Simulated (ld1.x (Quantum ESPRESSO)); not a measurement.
**Te: generating and testing a TM potential**

Aim: build the potential from the settings below, then test how well it stands in for the atom: other configurations, scattering, ghost states and the plane-wave cutoff that it needs.

Program: ld1.x (Quantum ESPRESSO) 7.5. Reference atom: PBE, scalar-relativistic, spherical and spin-unpolarised. All values are calculated.

## (1) The atom and the settings

The settings as typed:

```json
{"element": "tellurium (Te, Z = 52)", "type": "norm-conserving Troullier–Martins (Kleinman–Bylander form)", "frozen core": "[Ar] 3d10", "valence charge": "24", "reference configuration": "4s2 4p6 4d10 5s2 5p4", "partial waves": "4s (bound): rc 0.90 bohr; 4p (bound): rc 1.40 bohr; 4d (bound): rc 0.85 bohr", "occupied shells without a wave": "5p, 5s", "local potential": "all-electron potential smoothed inside 1.00 bohr (lloc = -1)", "core correction": "Bessel-smoothed model core, default radius (core density twice the valence density)"}
```

## (2) The generation run

Input file Te.in:

```
 &input
   title='Te', zed=52., rel=1, dft='PBE', iswitch=3,
   config='[Kr] 4d10 5s2 5p4',
   nld=3, rlderiv=1.55, eminld=-14.0, emaxld=5.0, deld=0.04
 /
 &inputp
   pseudotype=2, tm=.true., lloc=-1, rcloc=1.00,
   nlcc=.true., new_core_ps=.true.,
   file_pseudopw='Te.UPF', file_wfcaegen='ae.wfc', file_wfcncgen='nc.wfc', file_beta='beta', file_chi='chi'
 /
3
4S  1  0   2.00   0.00  0.90  0.90  0.0
4P  2  1   6.00   0.00  1.40  1.40  0.0
4D  3  2  10.00   0.00  0.85  0.85  0.0
 &test
   configts(1)='4s2 4p6 4d10 5s2 5p4'
 /
```

Command:

```bash
$ ld1.x < Te.in > Te.out
```

The output, Te.out (without the banner and most projector matrices):

```text
     Program LD1 v.7.5
     --------------------------- All-electron run ----------------------------

     Te
     scalar relativistic calculation

     atomic number is 52.00
     dft =PBE   lsd =0 sic =0 latt =0  beta=0.20 tr2=1.0E-14
     Exchange-correlation= PBE
                           (   1   4   3   4   0   0   0)
     mesh =1245 r(mesh) =  99.36066 a.u. xmin = -7.00 dx = 0.01250
     1 Ry =  13.60569312 eV, c = 137.03599908

     n l     nl                  e(Ry)          e(Ha)          e(eV)
     1 0     1S 1( 2.00)     -2324.7109     -1162.3555    -31629.3034
     2 0     2S 1( 2.00)      -356.4935      -178.2468     -4850.3414
     2 1     2P 1( 6.00)      -320.0125      -160.0062     -4353.9918
     3 0     3S 1( 2.00)       -70.9437       -35.4718      -965.2379
     3 1     3P 1( 6.00)       -59.0864       -29.5432      -803.9118
     4 0     4S 1( 2.00)       -12.0823        -6.0411      -164.3877
     4 1     4P 1( 6.00)        -8.4089        -4.2045      -114.4091
     3 2     3D 1(10.00)       -41.1631       -20.5816      -560.0531
     4 2     4D 1(10.00)        -3.0615        -1.5307       -41.6533
     5 0     5S 1( 2.00)        -1.1104        -0.5552       -15.1083
     5 1     5P 1( 4.00)        -0.4375        -0.2188        -5.9531

     final scf error:  2.9E-15 reached in  25 iterations

     Etot =  -13588.969734 Ry,   -6794.484867 Ha, -184887.352059 eV

     Ekin =   14238.138353 Ry,    7119.069177 Ha,  193719.741078 eV
     Encl =  -32872.472217 Ry,  -16436.236108 Ha, -447252.769178 eV
     Eh   =    5396.402958 Ry,    2698.201479 Ha,   73421.802621 eV
     Exc  =    -351.038829 Ry,    -175.519414 Ha,   -4776.126579 eV

     normalization and overlap integrals

     s(1S/1S) =  1.000000  <r> =   0.0278  <r2> =    0.0010  r(max) =   0.0178
     s(2S/2S) =  1.000000  <r> =   0.1198  <r2> =    0.0169  r(max) =   0.1014
     s(2P/2P) =  1.000000  <r> =   0.1048  <r2> =    0.0134  r(max) =   0.0810
     s(3S/3S) =  1.000000  <r> =   0.3221  <r2> =    0.1186  r(max) =   0.2934
     s(3P/3P) =  1.000000  <r> =   0.3202  <r2> =    0.1189  r(max) =   0.2861
     s(4S/4S) =  1.000000  <r> =   0.7646  <r2> =    0.6608  r(max) =   0.7038
     s(4P/4P) =  1.000000  <r> =   0.8211  <r2> =    0.7688  r(max) =   0.7399
     s(3D/3D) =  1.000000  <r> =   0.2968  <r2> =    0.1043  r(max) =   0.2372
     s(4D/4D) =  1.000000  <r> =   0.9718  <r2> =    1.1108  r(max) =   0.8076
     s(5S/5S) =  1.000000  <r> =   2.0856  <r2> =    4.9430  r(max) =   1.7972
     s(5P/5P) =  1.000000  <r> =   2.6718  <r2> =    8.2888  r(max) =   2.1679

     ------------------------ End of All-electron run ------------------------

     --------------------- Generating NC pseudopotential ---------------------

      Generating local potential from pseudized AE potential:
      Matching radius rcloc =   1.0000

      Local pseudo, rcloc= 0.999 Estimated cut-off energy=    24.94 Ry

      Computing core charge for nlcc:

       r > 0.50 : true rho core
      Core charge pseudized with two Bessel functions
      Integrated core pseudo-charge :  24.29

      Wfc   4S  rcut= 0.904  Using Troullier-Martins method

      Wfc   4P  rcut= 1.417  Using Troullier-Martins method

      Wfc   4D  rcut= 0.860  Using Troullier-Martins method

     ------------------- End of pseudopotential generation -------------------

     [... the all-electron block is printed once more ...]


     Computing logarithmic derivative in   1.55663

       Warning: n=2, l=1 expected 0 nodes, found 1
       Setting wfc to zero for this iteration
       (This warning will only be printed once per wavefunction)

     Computing logarithmic derivative in   1.55663
     Computing the partial wave expansion
     R is outside the sphere for l=    0 j= 0.00
     R is outside the sphere for l=    1 j= 0.00
     R is outside the sphere for l=    2 j= 0.00

     ---------------------- Testing the pseudopotential ----------------------

     Te
     scalar relativistic calculation

     atomic number is 52.00   valence charge is 24.00
     dft =PBE   lsd =0 sic =0 latt =0  beta=0.20 tr2=1.0E-14
     mesh =1245 r(mesh) =  99.36066 xmin = -7.00 dx = 0.01250

     n l     nl             e AE (Ry)        e PS (Ry)    De AE-PS (Ry)
     1 0     4S   1( 2.00)      -12.08227      -12.08247        0.00021
     2 1     4P   1( 6.00)       -8.40892       -8.40891       -0.00000
     3 2     4D   1(10.00)       -3.06146       -3.06138       -0.00008
     2 0     5S   1( 2.00)       -1.11044       -1.20707        0.09663  !
     3 1     5P   1( 4.00)       -0.43754       -0.46932        0.03178  !

     eps = 2.5E-15  iter = 21

     Etot =  -13588.969734 Ry,   -6794.484867 Ha, -184887.352059 eV
     Etotps =  -652.581802 Ry,    -326.290901 Ha,   -8878.827737 eV

     Ekin =     198.125726 Ry,      99.062863 Ha,    2695.637829 eV
     Encl =   -1191.932031 Ry,    -595.966015 Ha,  -16217.061436 eV
     Ehrt =     444.746886 Ry,     222.373443 Ha,    6051.089642 eV
     Ecxc =    -158.343934 Ry,     -79.171967 Ha,   -2154.378979 eV
     (Ecc =    -108.704186 Ry,     -54.352093 Ha,   -1478.995800 eV)
     Epseu=      54.821552 Ry,      27.410776 Ha,     745.885208 eV

     ---------------------- End of pseudopotential test ----------------------
```

It took 1.4 s on 1 thread of Neoverse-V2, shared host. (Generation and the later configuration tests together.)

Partial waves on a coarse radial grid (AE all-electron, PS pseudo):

| r (bohr) | 4d AE | 4d PS | 4p AE | 4p PS |
| --- | --- | --- | --- | --- |
| 0.070 | -0.1960 | 0.0045 | 0.4549 | 0.0287 |
| 0.140 | -0.5222 | 0.0341 | -0.1812 | 0.1120 |
| 0.210 | -0.5841 | 0.1063 | -0.6727 | 0.2417 |
| 0.280 | -0.3905 | 0.2250 | -0.6221 | 0.4053 |
| 0.350 | -0.0702 | 0.3804 | -0.2337 | 0.5868 |
| 0.420 | 0.2699 | 0.5532 | 0.2478 | 0.7686 |
| 0.490 | 0.5689 | 0.7222 | 0.6753 | 0.9337 |
| 0.560 | 0.8016 | 0.8703 | 0.9887 | 1.0677 |
| 0.630 | 0.9634 | 0.9866 | 1.1799 | 1.1606 |
| 0.700 | 1.0607 | 1.0655 | 1.2648 | 1.2073 |
| 0.770 | 1.1049 | 1.1053 | 1.2689 | 1.2089 |
| 0.840 | 1.1083 | 1.1083 | 1.2171 | 1.1705 |
| 0.910 | 1.0822 | 1.0822 | 1.1308 | 1.1008 |
| 0.980 | 1.0359 | 1.0359 | 1.0261 | 1.0098 |
| 1.050 | 0.9770 | 0.9770 | 0.9146 | 0.9072 |
| 1.120 | 0.9108 | 0.9108 | 0.8040 | 0.8012 |
| 1.190 | 0.8415 | 0.8415 | 0.6989 | 0.6982 |
| 1.260 | 0.7719 | 0.7719 | 0.6023 | 0.6022 |
| 1.330 | 0.7040 | 0.7040 | 0.5153 | 0.5153 |
| 1.400 | 0.6392 | 0.6392 | 0.4382 | 0.4382 |
| 1.470 | 0.5781 | 0.5781 | 0.3709 | 0.3709 |
| 1.540 | 0.5213 | 0.5213 | 0.3127 | 0.3127 |
| 1.610 | 0.4689 | 0.4689 | 0.2627 | 0.2627 |
| 1.680 | 0.4209 | 0.4209 | 0.2201 | 0.2201 |
| 1.750 | 0.3771 | 0.3771 | 0.1839 | 0.1839 |
| 1.820 | 0.3374 | 0.3374 | 0.1533 | 0.1533 |

## (3) Configuration tests

Input file Te.test.in:

```
 &input
   title='Te', zed=52., rel=1, dft='PBE', iswitch=2,
   config='[Kr] 4d10 5s2 5p4'
 /
 &test
   file_pseudo='Te.UPF', nconf=8,
   configts(1)='4s2 4p6 4d10 5s2 5p4',
   configts(2)='4s2 4p6 4d10 5s2 5p3',
   configts(3)='4s2 4p6 4d10 5s2 5p2',
   configts(4)='4s2 4p6 4d10 5s2 5p1',
   configts(5)='4s2 4p6 4d10 5s2 5p3.5',
   configts(6)='4s2 4p6 4d9 5s2 5p4',
   configts(7)='4s1 4p6 4d10 5s2 5p4',
   configts(8)='4s2 4p6 4d10 5s2 5p4.3'
 /
```

Command:

```bash
$ ld1.x < Te.test.in > Te.test.out
```

Te.test.out, the pseudopotential blocks, each with the warnings that came before it:

```text
     Warning: n=2, l=1 expected 0 nodes, found 1
     ---------------------- Testing the pseudopotential ----------------------

     Te
     scalar relativistic calculation

     atomic number is 52.00   valence charge is 24.00
     dft =PBE   lsd =0 sic =0 latt =0  beta=0.20 tr2=1.0E-14
     mesh =1245 r(mesh) =  99.36066 xmin = -7.00 dx = 0.01250

     n l     nl             e AE (Ry)        e PS (Ry)    De AE-PS (Ry)
     1 0     4S   1( 2.00)      -12.08227      -12.08247        0.00021
     2 1     4P   1( 6.00)       -8.40892       -8.40891       -0.00000
     3 2     4D   1(10.00)       -3.06146       -3.06138       -0.00008
     2 0     5S   1( 2.00)       -1.11044       -1.20707        0.09663  !
     3 1     5P   1( 4.00)       -0.43754       -0.46932        0.03178  !

     eps = 2.5E-15  iter = 21

     Etot =  -13588.969734 Ry,   -6794.484867 Ha, -184887.352059 eV
     Etotps =  -652.581802 Ry,    -326.290901 Ha,   -8878.827737 eV

     Ekin =     198.125726 Ry,      99.062863 Ha,    2695.637829 eV
     Encl =   -1191.932031 Ry,    -595.966015 Ha,  -16217.061436 eV
     Ehrt =     444.746885 Ry,     222.373443 Ha,    6051.089641 eV
     Ecxc =    -158.343934 Ry,     -79.171967 Ha,   -2154.378979 eV
     (Ecc =    -108.704186 Ry,     -54.352093 Ha,   -1478.995800 eV)
     Epseu=      54.821552 Ry,      27.410776 Ha,     745.885208 eV

     ---------------------- End of pseudopotential test ----------------------

     ---------------------- Testing the pseudopotential ----------------------

     Te
     [...]
     n l     nl             e AE (Ry)        e PS (Ry)    De AE-PS (Ry)
     1 0     4S   1( 2.00)      -12.74770      -12.77992        0.03222  !
     2 1     4P   1( 6.00)       -9.07404       -9.10595        0.03191  !
     3 2     4D   1(10.00)       -3.72467       -3.75576        0.03108  !
     2 0     5S   1( 2.00)       -1.72300       -1.85592        0.13292  !
     3 1     5P   1( 3.00)       -1.00564       -1.07328        0.06764  !

     eps = 6.9E-15  iter = 19

     Etot =  -13588.254684 Ry,   -6794.127342 Ha, -184877.623306 eV
     Etotps =  -651.817227 Ry,    -325.908614 Ha,   -8868.425168 eV
     dEtot_ae =       0.715050 Ry
     dEtot_ps =       0.764575 Ry,   Delta E=      -0.049525 Ry

     [...]
     ---------------------- End of pseudopotential test ----------------------

     ---------------------- Testing the pseudopotential ----------------------

     Te
     [...]
     n l     nl             e AE (Ry)        e PS (Ry)    De AE-PS (Ry)
     1 0     4S   1( 2.00)      -13.51021      -13.57417        0.06397  !
     2 1     4P   1( 6.00)       -9.83581       -9.89931        0.06350  !
     3 2     4D   1(10.00)       -4.48250       -4.54406        0.06157  !
     2 0     5S   1( 2.00)       -2.40445       -2.57853        0.17408  !
     3 1     5P   1( 2.00)       -1.63930       -1.74768        0.10838  !

     eps = 6.0E-16  iter = 22

     Etot =  -13586.937253 Ry,   -6793.468626 Ha, -184859.698745 eV
     Etotps =  -650.411892 Ry,    -325.205946 Ha,   -8849.304602 eV
     dEtot_ae =       2.032481 Ry
     dEtot_ps =       2.169910 Ry,   Delta E=      -0.137429 Ry

     [...]
     ---------------------- End of pseudopotential test ----------------------

     ---------------------- Testing the pseudopotential ----------------------

     Te
     [...]
     n l     nl             e AE (Ry)        e PS (Ry)    De AE-PS (Ry)
     1 0     4S   1( 2.00)      -14.35215      -14.44810        0.09596  !
     2 1     4P   1( 6.00)      -10.67646      -10.77179        0.09533  !
     3 2     4D   1(10.00)       -5.31680       -5.40881        0.09201  !
     2 0     5S   1( 2.00)       -3.13782       -3.35941        0.22160  !
     3 1     5P   1( 1.00)       -2.32305       -2.47838        0.15533  !

     eps = 6.9E-15  iter = 19

     Etot =  -13584.960316 Ry,   -6792.480158 Ha, -184832.801151 eV
     Etotps =  -648.303133 Ry,    -324.151566 Ha,   -8820.613476 eV
     dEtot_ae =       4.009418 Ry
     dEtot_ps =       4.278669 Ry,   Delta E=      -0.269251 Ry

     [...]
     ---------------------- End of pseudopotential test ----------------------

     ---------------------- Testing the pseudopotential ----------------------

     Te
     [...]
     n l     nl             e AE (Ry)        e PS (Ry)    De AE-PS (Ry)
     1 0     4S   1( 2.00)      -12.40126      -12.41754        0.01628  !
     2 1     4P   1( 6.00)       -8.72781       -8.74383        0.01602  !
     3 2     4D   1(10.00)       -3.37963       -3.39524        0.01562  !
     2 0     5S   1( 2.00)       -1.40661       -1.52085        0.11424  !
     3 1     5P   1( 3.50)       -0.71205       -0.76121        0.04916  !

     eps = 7.3E-15  iter = 22

     Etot =  -13588.683276 Ry,   -6794.341638 Ha, -184883.454598 eV
     Etotps =  -652.275081 Ry,    -326.137540 Ha,   -8874.654579 eV
     dEtot_ae =       0.286458 Ry
     dEtot_ps =       0.306721 Ry,   Delta E=      -0.020263 Ry

     [...]
     ---------------------- End of pseudopotential test ----------------------

     ---------------------- Testing the pseudopotential ----------------------

     Te
     [...]
     n l     nl             e AE (Ry)        e PS (Ry)    De AE-PS (Ry)
     1 0     4S   1( 2.00)      -13.31520      -13.29413       -0.02107  !
     2 1     4P   1( 6.00)       -9.61700       -9.60067       -0.01633  !
     3 2     4D   1( 9.00)       -4.20658       -4.19623       -0.01035  !
     2 0     5S   1( 2.00)       -1.88482       -2.01988        0.13506  !
     3 1     5P   1( 4.00)       -1.11336       -1.17422        0.06086  !

     eps = 6.9E-15  iter = 19

     Etot =  -13585.349634 Ry,   -6792.674817 Ha, -184838.098092 eV
     Etotps =  -648.964343 Ry,    -324.482172 Ha,   -8829.609700 eV
     dEtot_ae =       3.620100 Ry
     dEtot_ps =       3.617459 Ry,   Delta E=       0.002641 Ry

     [...]
     ---------------------- End of pseudopotential test ----------------------

     ---------------------- Testing the pseudopotential ----------------------

     Te
     [...]
     n l     nl             e AE (Ry)        e PS (Ry)    De AE-PS (Ry)
     1 0     4S   1( 1.00)      -13.43764      -13.40306       -0.03458  !
     2 1     4P   1( 6.00)       -9.72805       -9.70246       -0.02559  !
     3 2     4D   1(10.00)       -4.29451       -4.27216       -0.02235  !
     2 0     5S   1( 2.00)       -1.89346       -2.03477        0.14131  !
     3 1     5P   1( 4.00)       -1.11691       -1.17871        0.06179  !

     eps = 5.2E-15  iter = 16

     Etot =  -13576.228146 Ry,   -6788.114073 Ha, -184713.993920 eV
     Etotps =  -639.849807 Ry,    -319.924903 Ha,   -8705.600117 eV
     dEtot_ae =      12.741588 Ry
     dEtot_ps =      12.731995 Ry,   Delta E=       0.009593 Ry

     [...]
     ---------------------- End of pseudopotential test ----------------------

     ---------------------- Testing the pseudopotential ----------------------

     Te
     [...]
     n l     nl             e AE (Ry)        e PS (Ry)    De AE-PS (Ry)
     1 0     4S   1( 2.00)      -11.90613      -11.89664       -0.00949  !
     2 1     4P   1( 6.00)       -8.23281       -8.22313       -0.00967  !
     3 2     4D   1(10.00)       -2.88558       -2.87599       -0.00959  !
     2 0     5S   1( 2.00)       -0.94445       -1.03100        0.08656  !
     3 1     5P   1( 4.30)       -0.28375       -0.30560        0.02185  !

     eps = 5.4E-15  iter = 17

     Etot =  -13589.077671 Ry,   -6794.538835 Ha, -184888.820609 eV
     Etotps =  -652.697808 Ry,    -326.348904 Ha,   -8880.406071 eV
     dEtot_ae =      -0.107936 Ry
     dEtot_ps =      -0.116005 Ry,   Delta E=       0.008069 Ry

     [...]
     ---------------------- End of pseudopotential test ----------------------
```

Excitation and ionisation energies from 4s2 4p6 4d10 5s2 5p4, with the error of the potential.

```csv
valence configuration,charge,ΔE all-electron (eV),error AE − PS (meV)
4s2 4p6 4d10 5s2 5p3,+1,9.729,-674
4s2 4p6 4d10 5s2 5p2,+2,27.653,-1870
4s2 4p6 4d10 5s2 5p1,+3,54.551,-3663
4s2 4p6 4d10 5s2 5p3.5,+0.5,3.897,-276
4s2 4p6 4d9 5s2 5p4,+1,49.254,+36
4s1 4p6 4d10 5s2 5p4,+1,173.358,+131
4s2 4p6 4d10 5s2 5p4.3,-0.3,-1.469,+110
```

## (4) Logarithmic derivatives

Taken from the files of the generation run. The phase is arctan(r·u′/u) with u = r·R, unwrapped, with energies in Ry. A pole is an energy at which the radial function vanishes at the test radius. The pseudo phase is shifted by a multiple of π to meet the all-electron one at the reference energy. Levels narrower than the energy grid can be missing from the poles. The last column is the largest difference on the grid between −1 and +1 Ry.

```tsv
channel	radius (bohr)	reference (Ry)	poles AE	poles PS	window around the reference with phases within 0.05 rad (Ry)	largest difference near zero (rad)
s	1.56	-12.08	-11.80	-11.80, 4.29	below -2.4	0.466
p	1.56	-8.41	-7.91	-7.92	below -0.4	0.151
d	1.56	-3.06	-1.95	-1.95	the whole range	0.001
```

Phases (rad) along the scan:

| E (Ry) | s AE | s PS | d AE | d PS |
| --- | --- | --- | --- | --- |
| -14.00 | 1.317 | 1.317 | 1.387 | 1.387 |
| -13.04 | 1.218 | 1.218 | 1.379 | 1.379 |
| -12.08 | -1.363 | -1.363 | 1.369 | 1.369 |
| -11.12 | -1.693 | -1.693 | 1.358 | 1.358 |
| -10.16 | -1.746 | -1.746 | 1.345 | 1.345 |
| -9.20 | -1.776 | -1.777 | 1.327 | 1.327 |
| -8.24 | -1.802 | -1.803 | 1.305 | 1.305 |
| -7.28 | -1.829 | -1.831 | 1.274 | 1.273 |
| -6.32 | -1.859 | -1.863 | 1.224 | 1.224 |
| -5.36 | -1.898 | -1.903 | 1.129 | 1.128 |
| -4.40 | -1.948 | -1.958 | 0.847 | 0.846 |
| -3.44 | -2.020 | -2.039 | -0.670 | -0.671 |
| -2.48 | -2.131 | -2.175 | -1.456 | -1.456 |
| -1.52 | -2.322 | -2.436 | -1.627 | -1.628 |
| -0.56 | -2.688 | -2.998 | -1.712 | -1.712 |
| 0.40 | -3.315 | -3.781 | -1.774 | -1.775 |
| 1.36 | -3.900 | -4.242 | -1.834 | -1.836 |
| 2.32 | -4.221 | -4.466 | -1.905 | -1.909 |
| 3.28 | -4.392 | -4.600 | -2.003 | -2.010 |
| 4.24 | -4.494 | -4.707 | -2.159 | -2.174 |

## (5) Cutoff and ghost test in a Bessel basis

This step uses the generator's waves and projectors in a separate script. Basis: spherical Bessel functions vanishing at 20 bohr, q² up to the cutoff; potential fixed at the reference.

All-electron valence levels (Ry): 4s -12.0823, 5s -1.1104, 4p -8.4089, 5p -0.4375, 4d -3.0615. The lowest levels of each channel (Ry) by cutoff; the last column sums, over occupied levels, occupation times the distance from the level at 400 Ry. A positive value at high cutoff is not a bound level.

| cutoff (Ry) | s #1 | s #2 | p #1 | p #2 | d #1 | f #1 | Σ f·Δε (mRy) |
| --- | --- | --- | --- | --- | --- | --- | --- |
| 8 | -10.1652 | -0.7377 | -3.7551 | -0.0817 | -0.1207 | 0.1128 | 63653.7 |
| 15 | -11.0209 | -1.0395 | -6.4292 | -0.2311 | -0.6294 | 0.1128 | 39608.9 |
| 25 | -11.0789 | -1.1320 | -7.9192 | -0.3686 | -1.5010 | 0.1128 | 21102.0 |
| 40 | -11.5093 | -1.1402 | -8.3699 | -0.4455 | -2.4629 | 0.1128 | 7594.3 |
| 55 | -11.8608 | -1.1575 | -8.4074 | -0.4635 | -2.8500 | 0.1128 | 2688.8 |
| 90 | -12.0245 | -1.1641 | -8.4086 | -0.4686 | -3.0425 | 0.1128 | 395.7 |
| 120 | -12.0349 | -1.1779 | -8.4089 | -0.4692 | -3.0577 | 0.1128 | 191.1 |
| 180 | -12.0776 | -1.2048 | -8.4089 | -0.4693 | -3.0611 | 0.1128 | 17.1 |
| 200 | -12.0795 | -1.2060 | -8.4089 | -0.4693 | -3.0612 | 0.1128 | 9.4 |
| 260 | -12.0803 | -1.2063 | -8.4089 | -0.4693 | -3.0613 | 0.1128 | 6.6 |
| 400 | -12.0824 | -1.2070 | -8.4089 | -0.4693 | -3.0614 | 0.1128 | 0.0 |

The sum stays within 10 mRy from 200 Ry and within 1 mRy only somewhere over 300 Ry. The sum leaves out empty levels, which can need more. Ghost test: no level below the all-electron spectrum of its channel (s, p, d, f tested).

## (6) Summary of results

| quantity | value |
| --- | --- |
| cutoffs for 10 and 1 mRy, occupied levels | 200 Ry and over 300 Ry |
| bound ghosts | none found |
| largest miss of a reference level | 1315 meV (5s) |
| largest test error (AE − PS) | -3663 meV, for 4s2 4p6 4d10 5s2 5p1 |
| largest phase difference near zero energy, channels read | 0.466 rad |

Already in the reference configuration the 5s level is off by 1315 meV; it has no partial wave or projector of its own. The worst unpolarised test, 4s2 4p6 4d10 5s2 5p1, is off by 3663 meV on 54.6 eV; by total energies transferability rates as poor. That test lies far up in energy; among those under 40 eV, nearer to bonding, the largest error is 1870 meV. By its cutoff, 200 Ry for the looser tolerance, it is very hard. The tighter tolerance needs over 300 Ry, and converged work needs a cutoff nearer that. The slowest occupied level is 4s: taken alone it needs 300 Ry to come within 1 mRy, against 230 Ry for 5s. It is free of bound ghosts as far as tested. Of the channels read, s scatters worst near zero energy, by up to 0.47 rad. All of this concerns the isolated atom, not yet a solid.
